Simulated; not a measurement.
## H3ISSi, SMILES S[SiH2]I: the interaction energy of a dimer with the counterpoise correction, step by step

Program: the DFT code, driven from Python.

The cells in order, each with its output:

```python
import dft as az
```

```python
SETTINGS = {
    "basis": "def2-SVP",
    "method": "mp2",
}
```

```python
FIRST = [
    ("S", (-0.9923, -1.4249, -0.0982)),
    ("Si", (0.4509, 0.0934, 0.2963)),
    ("I", (-0.629, 2.3035, 0.2203)),
    ("H", (-1.3743, -0.8479, -1.2783)),
    ("H", (1.4986, 0.0109, -0.7735)),
    ("H", (1.0461, -0.1348, 1.6335)),
]
SECOND = [
    ("S", (-1.2458, -4.7795, -1.3831)),
    ("Si", (-1.1121, -5.9401, -3.166)),
    ("I", (0.1774, -4.7086, -4.8621)),
    ("H", (-1.7672, -3.7017, -2.0448)),
    ("H", (-2.5082, -6.166, -3.6647)),
    ("H", (-0.4482, -7.2287, -2.8607)),
]
```

```python
def energy(atoms, ghosts=()):
    molecule = az.Crystal.molecule()
    for symbol, xyz in atoms:
        molecule = molecule.atom(symbol, xyz)
    calc = (
        molecule.calculation()
        .basis(gaussian=SETTINGS["basis"])
        .correlation(SETTINGS["method"])
        .accuracy("medium")
    )
    deck = calc.input()
    if ghosts:
        deck = deck.set(az.key.basis.gaussian.ghost_atoms, [{"symbol": s, "position_ang": list(xyz)} for s, xyz in ghosts])
    return az.Session.from_dict(deck).plan().execute().report["free_energy_ev"]
```

```python
# monomers in their own basis and in the basis of the dimer
both = energy(FIRST + SECOND)
alone = energy(FIRST) + energy(SECOND)
ghosted = energy(FIRST, SECOND) + energy(SECOND, FIRST)
print(f"dimer {both:.6f} eV")
print(f"interaction, uncorrected   {(both - alone):8.3f} eV")
print(f"interaction, counterpoise  {(both - ghosted):8.3f} eV")
print(f"basis-set superposition    {(alone - ghosted):8.3f} eV")
```

    dimer -53609.566920 eV
    interaction, uncorrected     -0.011 eV
    interaction, counterpoise     0.031 eV
    basis-set superposition       0.042 eV

Uncorrected it is -0.011 eV, with the counterpoise correction 0.031 eV; the difference, 0.042 eV, is the superposition error. The sign changes with the correction, so this basis doesn't settle it.

The settings weren't tested for convergence. The dimer is a generated trial pose of unrelaxed monomers, not a minimum, so the figure is no binding energy, and the basis set is small. def2 sets replace the cores of elements past krypton by effective core potentials. Wall time of the script: 20 s on 1 thread of Arm Neoverse V1, with other jobs on the host, peak memory 0.48 GiB.
